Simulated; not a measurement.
# Ta2Si: a trial structure relaxed

Where does Ta2Si go from the start given, cubic Laves (C15) type (Fd-3m, No. 227)?

Computed with an electronic-structure code (DFT PBE, scalar-relativistic, plane waves, PAW, unless a step's input says otherwise).

## 1. The system as given

Symmetry: Fd-3m, No. 227, cubic system. The conventional cell has a = 7.288 Å, b = 7.288 Å, c = 7.288 Å, α = 90.00°, β = 90.00°, γ = 90.00°. Around Ta (site symmetry -3m) lie 6 Ta at 2.58 Å and 6 Si at 3.02 Å. Around Si (site symmetry -43m) lie 12 Ta at 3.02 Å.

Structure file:

```xyz
6
Lattice="0.0000 3.6438 3.6438 3.6438 0.0000 3.6438 3.6438 3.6438 0.0000" Properties=species:S:1:pos:R:3 pbc="T T T"
Ta    4.5548    4.5548    4.5548
Ta    4.5548    2.7329    2.7329
Ta    2.7329    2.7329    4.5548
Ta    2.7329    4.5548    2.7329
Si    0.0000    0.0000    0.0000
Si    1.8219    1.8219    1.8219
```

## 2. A first look at the start

input.yaml reads:

```yaml
crystal:
  lattice:
    - [0.0, 3.6438186815, 3.6438186815]
    - [3.6438186815, 0.0, 3.6438186815]
    - [3.6438186815, 3.6438186815, 0.0]
  atoms:
    - { symbol: Ta, position: [0.625, 0.625, 0.625] }
    - { symbol: Ta, position: [0.125, 0.625, 0.625] }
    - { symbol: Ta, position: [0.625, 0.625, 0.125] }
    - { symbol: Ta, position: [0.625, 0.125, 0.625] }
    - { symbol: Si, position: [0.0, 0.0, 0.0] }
    - { symbol: Si, position: [0.25, 0.25, 0.25] }
basis:
  ecutwfc: 420
kpoints:
  mp_grid: { grid: [4, 4, 4] }
hamiltonian:
  xc: pbe
scf:
  occupations: { method: gaussian, width: 0.1 }
  lower_state_search: "off"
output:
  forces: true
  stress: true
  eigenvalues: true
```

Launch:

```sh
$ dft run input.yaml --threads 1 --pin off --max-ram 2560MiB --backend cpu --events-out ev --progress --plain --runs-dir out
```

What it wrote (excerpt; [...] marks lines left out):

```text
Warning: RAYON_NUM_THREADS=1 ignored (pool sized by the plan → 1); use --threads N
[...]
Pseudopotentials: kind: paw
Pseudopotential: Ta, paw, valence charge 13, recommended cutoff 420 eV (normal), Ta.paw
Pseudopotential: Si, paw, valence charge 4, recommended cutoff 420 eV (normal), Si.paw
Functional definition: PBE
[...]
Crystal: 6 atoms, lattice volume = 96.761 Å³
Basis set: ecut = 420 eV, 1917 PW (Γ), exchange–correlation on 72×72×72 points (8 copies of the dense FFT grid, shifted against one another)
Bands: 36, of which v1, the nominal top of the filled ones, is band 30 counted from 1 (29 counted from 0)
Symmetry: 48 space group operations
Space group: Fd-3m (ITA 227), of the structure as read, at distance tolerance 4.6e-5 Å
k-points: 8 of 64
[...]
SCF iter   1: F=—  HF=-40995.765163 eV  |F-HF|=—  |Δ(HF+E_count)|=         —  Δρ=1.15e-2  dr2=3.12e-1  ethr=1.77e-3  ⟨swp⟩=6.1  Hψ=1218  notcnv=0
[...]
SCF iter   6: F=-40995.689172 eV  HF=-40995.689172 eV  |F-HF|=4.90e-9  |Δ(HF+E_count)|=   6.74e-8  Δρ=3.96e-6  dr2=1.45e-8  ethr=1.67e-10  ⟨swp⟩=12.1  Hψ=1291  notcnv=0
[...]
SCF converged after 6 iterations
Free energy (F): -40995.689172 eV
[...]
E sigma→0 (E₀):  -40995.673187 eV
Entropy (-TS):   -0.031971 eV (-5.329 meV/atom)
Fermi energy:    17.523618 eV
[...]
--- Forces (eV/Å), atoms counted from 1 ---
  atom   1  Ta     0.00000000    -0.00000000     0.00000000
  atom   2  Ta     0.00000000    -0.00000000    -0.00000000
  atom   3  Ta     0.00000000    -0.00000000    -0.00000000
  atom   4  Ta     0.00000000    -0.00000000     0.00000000
  atom   5  Si    -0.00000000    -0.00000000    -0.00000000
  atom   6  Si    -0.00000000     0.00000000    -0.00000000
[...]
--- Stress (GPa, compression-positive) ---
       26.408563       0.000000       0.000000
        0.000000      26.408563       0.000000
       -0.000000      -0.000000      26.408563
  P = ⅓ Tr σ = 26.4086 GPa (264.086 kbar)
--- Band table (eV; the first three rows and the last of 8) ---
[...]
```

Run time: 2.2 s. Hardware: 1 thread of Arm Neoverse V1, shared host; peak memory 0.33 GiB.

Read-out: pressure 26.4 GPa, largest force 0.00 eV/Å, gap on this mesh none (metal). Stress or forces are large, so a loose relaxation on a coarse mesh comes first.

## 3. A loose first relaxation

Changes to input.yaml since step 2:

```diff
@@ -25 +25,6 @@
   eigenvalues: true
+relax:
+  adjacent_minimum: "off"
+  f_tol: 0.04
+  max_steps: 70
+  cell: { stress_tol: 0.4 }
```

Launch:

```sh
$ dft run input.yaml --threads 1 --pin off --max-ram 2560MiB --backend cpu --events-out ev --progress --plain --runs-dir out
```

What it wrote:

```text
Warning: RAYON_NUM_THREADS=1 ignored (pool sized by the plan → 1); use --threads N
Engine: dft, aarch64-unknown-linux-gnu
[... 4 set-up lines as earlier in the session ...]
  parameter kappa = 0.804
  parameter beta = 0.06672455060314922
  exchange = pbe_x(kappa = kappa, mu = beta*pi^2/3)
  correlation = pbe_c(beta = beta)
Crystal: 6 atoms, lattice volume = 96.761 Å³
Basis set: ecut = 420 eV, 1917 PW (Γ), exchange–correlation on 72×72×72 points (8 copies of the dense FFT grid, shifted against one another)
Bands: 36, of which v1, the nominal top of the filled ones, is band 30 counted from 1 (29 counted from 0)
[... 2 set-up lines as earlier in the session ...]
k-points: 8 of 64
Non-local potential: Ta, projectors of the file, l = 0: 3, l = 1: 2, l = 2: 2, l = 3: 1
Non-local potential: Si, projectors of the file, l = 0: 2, l = 1: 2, l = 2: 2
PAW form: soft (Blöchl's): semilocal exchange-correlation on the pseudo side does not see the compensation charge
PAW one-centre angular grid: Ta, 590 points (default); XC on 64 Gauss nodes
PAW one-centre angular grid: Si, 110 points (default); XC on 64 Gauss nodes
Initial density: superposition of atomic densities (neutral atoms: chi_scale 0, normalization atom), corrected by the library's trained network
Initial wavefunctions: pseudopotential atomic-orbital guess
Functional: x = pbe(κ = 0.804, μ = 0.2195149727645171), c = pbe(β = 0.06672455060314922)
SCF iter   1: F=—  HF=-40995.765164 eV  |F-HF|=—  |Δ(HF+E_count)|=         —  Δρ=1.15e-2  dr2=3.12e-1  ethr=1.77e-3  ⟨swp⟩=6.1  Hψ=1218  notcnv=0
preconditioner: auto → Resta (q_TF=auto, 2.519 Å⁻¹)  ε∞=15.4  [insulator: Δε(μ)=0.142 eV  Ē_g=5.262 eV  σ=0.100 eV  W_gap=0.54  n_scr=26 (ndim 8)  ℏωp=20.0 eV  f_vac=0.000  D(μ)=7.13/eV (n_scr^D=64)  ε∞_Penn≈15.4]
SCF iter   2: F=—  HF=-40995.705354 eV  |F-HF|=—  |Δ(HF+E_count)|=   5.98e-2  Δρ=5.59e-3  dr2=6.64e-2  ethr=5.20e-4  ⟨swp⟩=1.4  Hψ=361  notcnv=0
SCF iter   3: F=—  HF=-40995.689159 eV  |F-HF|=—  |Δ(HF+E_count)|=   1.62e-2  Δρ=7.62e-4  dr2=3.44e-4  ethr=1.11e-4  ⟨swp⟩=2.0  Hψ=371  notcnv=0
SCF iter   4: F=—  HF=-40995.689193 eV  |F-HF|=—  |Δ(HF+E_count)|=   3.41e-5  Δρ=1.63e-4  dr2=2.10e-5  ethr=5.73e-7  ⟨swp⟩=2.9  Hψ=570  notcnv=0  defer=1
SCF iter   5: F=—  HF=-40995.689172 eV  |F-HF|=—  |Δ(HF+E_count)|=   2.05e-5  Δρ=2.30e-5  dr2=4.27e-7  ethr=3.50e-8  ⟨swp⟩=1.6  Hψ=293  notcnv=0  defer=5
SCF iter   6: F=-40995.689172 eV  HF=-40995.689172 eV  |F-HF|=4.91e-9  |Δ(HF+E_count)|=   7.17e-8  Δρ=4.01e-6  dr2=1.48e-8  ethr=1.67e-10  ⟨swp⟩=12.1  Hψ=1289  notcnv=0
SCF 1 converged in 6 iterations: F = -40995.689172 eV  dr2 = 1.48e-8
relax step   1: F+E_penalty+E_count = -40995.68917233 eV  Δ(F+E_penalty+E_count) = +0.000e0 eV  max|allowed force component| = 2.159e-17 eV/Å  Δτ_max = 0.0000 Å  P = +26.409 GPa  Ω = 96.761 Å³  (6 SCF iters, dr2 threshold 1.00e-7 eV, accepted)
Crystal: 6 atoms, lattice volume = 111.613 Å³
Basis set: ecut = 420 eV, 2133 PW (Γ), exchange–correlation on 72×72×72 points (8 copies of the dense FFT grid, shifted against one another)
Initial density: handed on by an earlier stage of this run
Initial wavefunctions: those handed on with the density
iter 1 solved again at ethr=1.19e-3 eV; its pass at ethr=3.10e-3 eV (dr2=7.13e-1 eV) is discarded
SCF iter   1: F=—  HF=-40996.927757 eV  |F-HF|=—  |Δ(HF+E_count)|=         —  Δρ=1.30e-2  dr2=7.13e-1  ethr=1.19e-3  ⟨swp⟩=1.0  Hψ=1658  notcnv=0
preconditioner: auto → Kerker (q_TF=auto, 2.460 Å⁻¹)  [metal: Δε(μ)=0.016 eV  Ē_g=4.712 eV  σ=0.100 eV  W_gap=0.09  n_scr=26 (ndim 8)  ℏωp=18.6 eV  f_vac=0.000  D(μ)=11.18/eV (n_scr^D=136)]
SCF iter   2: F=—  HF=-40996.826205 eV  |F-HF|=—  |Δ(HF+E_count)|=   1.02e-1  Δρ=6.96e-3  dr2=1.96e-1  ethr=1.19e-3  ⟨swp⟩=1.0  Hψ=288  notcnv=0
SCF iter   3: F=—  HF=-40996.781535 eV  |F-HF|=—  |Δ(HF+E_count)|=   4.47e-2  Δρ=1.04e-3  dr2=1.43e-3  ethr=3.27e-4  ⟨swp⟩=2.2  Hψ=427  notcnv=0  defer=4
SCF iter   4: F=—  HF=-40996.781393 eV  |F-HF|=—  |Δ(HF+E_count)|=   1.42e-4  Δρ=2.64e-4  dr2=8.39e-5  ethr=2.38e-6  ⟨swp⟩=2.0  Hψ=408  notcnv=0  defer=4
SCF iter   5: F=—  HF=-40996.781370 eV  |F-HF|=—  |Δ(HF+E_count)|=   2.28e-5  Δρ=4.98e-5  dr2=3.47e-6  ethr=1.40e-7  ⟨swp⟩=2.0  Hψ=376  notcnv=0  defer=4
SCF iter   6: F=-40996.781370 eV  HF=-40996.781370 eV  |F-HF|=1.89e-8  |Δ(HF+E_count)|=   3.60e-7  Δρ=7.83e-6  dr2=5.92e-8  ethr=1.00e-9  ⟨swp⟩=7.9  Hψ=1170  notcnv=0
SCF 2 converged in 6 iterations: F = -40996.781370 eV  dr2 = 5.92e-8
relax step   2: F+E_penalty+E_count = -40996.78136964 eV  Δ(F+E_penalty+E_count) = -1.092e0 eV  max|allowed force component| = 1.295e-16 eV/Å  Δτ_max = 0.0000 Å  P = +0.301 GPa  Ω = 111.613 Å³  energy of the carried Pulay correction = -5.538e-3 eV  (6 SCF iters, dr2 threshold 6.00e-7 eV, accepted)
Basis set: ecut = 420 eV, 2133 PW (Γ), exchange–correlation on 80×80×80 points (8 copies of the dense FFT grid, shifted against one another)
Initial wavefunctions: pseudopotential atomic-orbital guess (no wavefunctions were taken with the density)
iter 1 solved again at ethr=6.73e-8 eV; its pass at ethr=3.10e-3 eV (dr2=4.04e-5 eV) is discarded
SCF iter   1: F=—  HF=-40996.789084 eV  |F-HF|=—  |Δ(HF+E_count)|=         —  Δρ=5.79e-4  dr2=1.98e-5  ethr=6.73e-8  ⟨swp⟩=3.9  Hψ=1995  notcnv=0
preconditioner: auto → Kerker (q_TF=auto, 2.460 Å⁻¹)  [metal: Δε(μ)=0.111 eV  Ē_g=4.667 eV  σ=0.100 eV  W_gap=0.45  n_scr=26 (ndim 8)  ℏωp=18.6 eV  f_vac=0.000  D(μ)=11.92/eV (n_scr^D=168)]
SCF iter   2: F=—  HF=-40996.789534 eV  |F-HF|=—  |Δ(HF+E_count)|=   4.50e-4  Δρ=2.96e-4  dr2=5.33e-6  ethr=3.30e-8  ⟨swp⟩=1.0  Hψ=288  notcnv=0
SCF iter   3: F=—  HF=-40996.789693 eV  |F-HF|=—  |Δ(HF+E_count)|=   1.58e-4  Δρ=5.25e-6  dr2=7.37e-9  ethr=8.88e-9  ⟨swp⟩=2.0  Hψ=528  notcnv=0
iter 4 did not close the SCF: its close was put off for the readings that it lacked (scf_convergence_deferred on its scf_iter line)
SCF iter   4: F=-40996.789693 eV  HF=-40996.789693 eV  |F-HF|=6.55e-11  |Δ(HF+E_count)|=   1.96e-8  Δρ=8.72e-7  dr2=4.70e-10  ethr=1.23e-11  ⟨swp⟩=2.4  Hψ=383  notcnv=0
iter 5 did not close the SCF: its close was put off for the readings that it lacked (scf_convergence_deferred on its scf_iter line)
SCF iter   5: F=-40996.789693 eV  HF=-40996.789693 eV  |F-HF|=0.00e0  |Δ(HF+E_count)|=  1.31e-10  Δρ=1.85e-7  dr2=2.98e-11  ethr=1.00e-12  ⟨swp⟩=2.1  Hψ=425  notcnv=0
SCF iter   6: F=-40996.789693 eV  HF=-40996.789693 eV  |F-HF|=2.18e-11  |Δ(HF+E_count)|=    0.00e0  Δρ=2.38e-8  dr2=6.03e-13  ethr=1.00e-12  ⟨swp⟩=5.5  Hψ=882  notcnv=0
SCF 3 converged in 6 iterations: F = -40996.789693 eV  dr2 = 6.03e-13
relax step   3: F+E_penalty+E_count = -40996.78969283 eV  Δ(F+E_penalty+E_count) = -8.323e-3 eV  max|allowed force component| = 1.018e-16 eV/Å  Δτ_max = 0.0000 Å  P = +0.357 GPa  Ω = 111.613 Å³  stress off target by 3.57e-1 GPa  SCF on the basis re-selected at this cell (its energy is not comparable with the rows above)  (6 SCF iters)
basis re-selected at this cell: Δ(F+E_penalty+E_count) = -8.323e-3 eV, ΔP = +0.055 GPa vs the last step (what re-selecting the basis moved, of the pressure what is left beyond the Pulay correction that the steps carried, after the strain that the cell walked since its last selection, with what the two solves' SCF thresholds leave and, on support functions, any second-order correction that the steps lacked; it is no measure of the basis error at this ecutwfc). The dense FFT grid was sized anew with the basis: this SCF ran on 40×40×40 points, the steps before it on 36×36×36, so part of this shift can come from that change (see relax.cell in the input reference). This SCF's stress stands 3.57e-1 GPa from its target on what of the cell is left free (relax.cell.stress_tol is 4.00e-1 GPa) and its largest allowed force component is 1.02e-16 eV/Å (relax.f_tol is 4.00e-2 eV/Å): within both
SCF converged after 6 iterations
Free energy (F): -40996.789693 eV
Harris-Foulkes:  -40996.789693 eV  (|F-HF|=2.18e-11)
Internal energy: -40996.730096 eV  (E = F + TS)
E sigma→0 (E₀):  -40996.759894 eV
Entropy (-TS):   -0.059597 eV (-9.933 meV/atom)
Fermi energy:    14.859270 eV
--- Per-component energies (eV) ---
  E_band       = -560.454440
  E_kinetic    = 1545.398839
  E_local      = -3568.419316  (includes V_loc(G=0)·N_el)
  E_nonlocal   = 111.986245
  E_hartree    = 1358.074999
  E_xc         = -982.514708
  E_vxc        = -907.617992  (∫ρ·V_xc dr)
  E_paw        = -34612.759287  (= ΣΔE_a)
  E_vpaw       = -457.952794  (= ΣTr[D̂ρ^β])
  E_aug_tail   = 0.000553  (compensation charges beyond the density's cutoff)
  E_ewald      = -4848.497420
  E_smearing   = -0.059597  (= −TS)
  E_closure    = -0.000000  (closes the sum)
  Σ components = -40996.789693   (vs F -40996.789693, Δ=0.00e0)
--- Forces (eV/Å), atoms counted from 1 ---
  atom   1  Ta     0.00000000    -0.00000000    -0.00000000
  atom   2  Ta     0.00000000    -0.00000000     0.00000000
  atom   3  Ta     0.00000000    -0.00000000     0.00000000
  atom   4  Ta     0.00000000    -0.00000000     0.00000000
  atom   5  Si     0.00000000     0.00000000     0.00000000
  atom   6  Si    -0.00000000    -0.00000000     0.00000000
  max |Σ_I F_I| component: 5.55e-17 eV/Å
--- Stress (GPa, compression-positive) ---
        0.356687       0.000000       0.000000
        0.000000       0.356687       0.000000
        0.000000       0.000000       0.356687
  P = ⅓ Tr σ = 0.3567 GPa (3.567 kbar)
--- Band table (eV; the first three rows and the last of 8) ---
  k-point 0: bands = ["-52.8077", "-52.6049", "-52.6049", "-52.6049", "-20.5473", "-19.8214", "-19.8214", "-19.8214", "-19.5934", "-19.5934", "-18.8722", "-18.8722", "-18.8722", "-18.4349", "-18.4349", "-18.4349", "4.6389", "8.7133", "9.7256", "10.3650", "10.3650", "10.3650", "11.2264", "11.2264", "11.2264", "13.0708", "13.0708", "13.9066", "13.9066", "13.9066", "16.4886", "17.9951", "17.9951", "18.1182", "18.1182", "18.1182"]
  k-point 1: bands = ["-52.7868", "-52.6264", "-52.6048", "-52.6048", "-20.3848", "-19.7546", "-19.7546", "-19.7546", "-19.5372", "-19.5372", "-18.9819", "-18.9819", "-18.8721", "-18.7182", "-18.4659", "-18.4659", "5.1699", "8.2408", "9.1345", "10.7805", "10.7805", "10.9437", "11.5082", "11.5082", "12.3383", "13.0672", "13.0672", "13.4093", "14.1270", "14.1270", "15.9633", "15.9633", "16.8278", "17.4243", "18.0239", "18.0239"]
  k-point 2: bands = ["-52.7576", "-52.6561", "-52.6048", "-52.6048", "-20.2193", "-19.7113", "-19.7113", "-19.4699", "-19.3235", "-19.3235", "-19.2331", "-19.2331", "-19.2216", "-18.8720", "-18.4894", "-18.4894", "6.2069", "7.0210", "9.0574", "11.2598", "11.4562", "11.4562", "11.7302", "11.7302", "12.8153", "12.8153", "13.7857", "14.2468", "14.6567", "14.6567", "14.9901", "14.9901", "15.4044", "16.3106", "17.0668", "17.6967"]
  k-point 7: bands = ["-52.7071", "-52.7071", "-52.6048", "-52.6048", "-19.8256", "-19.8256", "-19.6079", "-19.6079", "-19.3168", "-19.3168", "-19.3000", "-19.3000", "-19.0178", "-19.0178", "-18.6104", "-18.6104", "6.9298", "6.9298", "9.5944", "9.5944", "11.9904", "11.9904", "12.2117", "12.2117", "13.0657", "13.0657", "13.2061", "13.2061", "14.4235", "14.4235", "15.4144", "15.4144", "16.2509", "16.2509", "16.3532", "16.3532"]
--- Relaxed structure (2 steps of the walk, 2 accepted, 1 SCFs on fresh bases) ---
  F+E_penalty+E_count = -40996.78969283 eV   max|allowed force component| = 1.018e-16 eV/Å   (the final SCF, on the basis selected at the relaxed cell)
  cell:  # Å, volume = 111.6134 Å³
    - [-1.2356277179771809e-33, 3.821454842223125, 3.821454842223125]
    - [3.821454842223125, -1.706949631020023e-33, 3.821454842223125]
    - [3.821454842223125, 3.821454842223125, 5.22275633371798e-34]
  atoms:
    - { symbol: Ta, position: [0.625, 0.625, 0.625] }
    - { symbol: Ta, position: [0.125, 0.625, 0.625] }
    - { symbol: Ta, position: [0.625, 0.625, 0.125] }
    - { symbol: Ta, position: [0.625, 0.125, 0.625] }
    - { symbol: Si, position: [4.110922203419148e-33, -2.8541545583738655e-33, -2.1494250377877257e-33] }
    - { symbol: Si, position: [0.24999999999999997, 0.24999999999999997, 0.24999999999999997] }
```

Run time: 7.8 s. Hardware: 1 thread of Arm Neoverse V1, shared host; peak memory 0.37 GiB.

Step by step:

```csv
step,energy from step 1 (eV/cell),largest force component (eV/Å),pressure (GPa),volume (Å³)
1,0.0000,0.0000,26.41,96.76
2,-1.0922,0.0000,0.30,111.61
3,-1.1005,0.0000,0.36,111.61
```

Step 1 is the start. Step 3 repeats the geometry before it on a plane-wave basis chosen anew for that cell, so its energy need not be comparable with the rows above.

Lengths and angles in the start's conventional setting:

|  | before | after | change |
| --- | --- | --- | --- |
| a (Å) | 7.288 | 7.643 | +4.9 % |
| b (Å) | 7.288 | 7.643 | +4.9 % |
| c (Å) | 7.288 | 7.643 | +4.9 % |
| volume (Å³/atom) | 16.13 | 18.60 | +15.3 % |
| shortest distance (Å) | 2.577 | 2.702 | +4.9 % |
| space group (0.01 Å) | Fd-3m | Fd-3m | same |

Forces and stress were held to the start's 48 operations: a distortion of lower symmetry was not tested.

(Continued in part 2 of 2.)
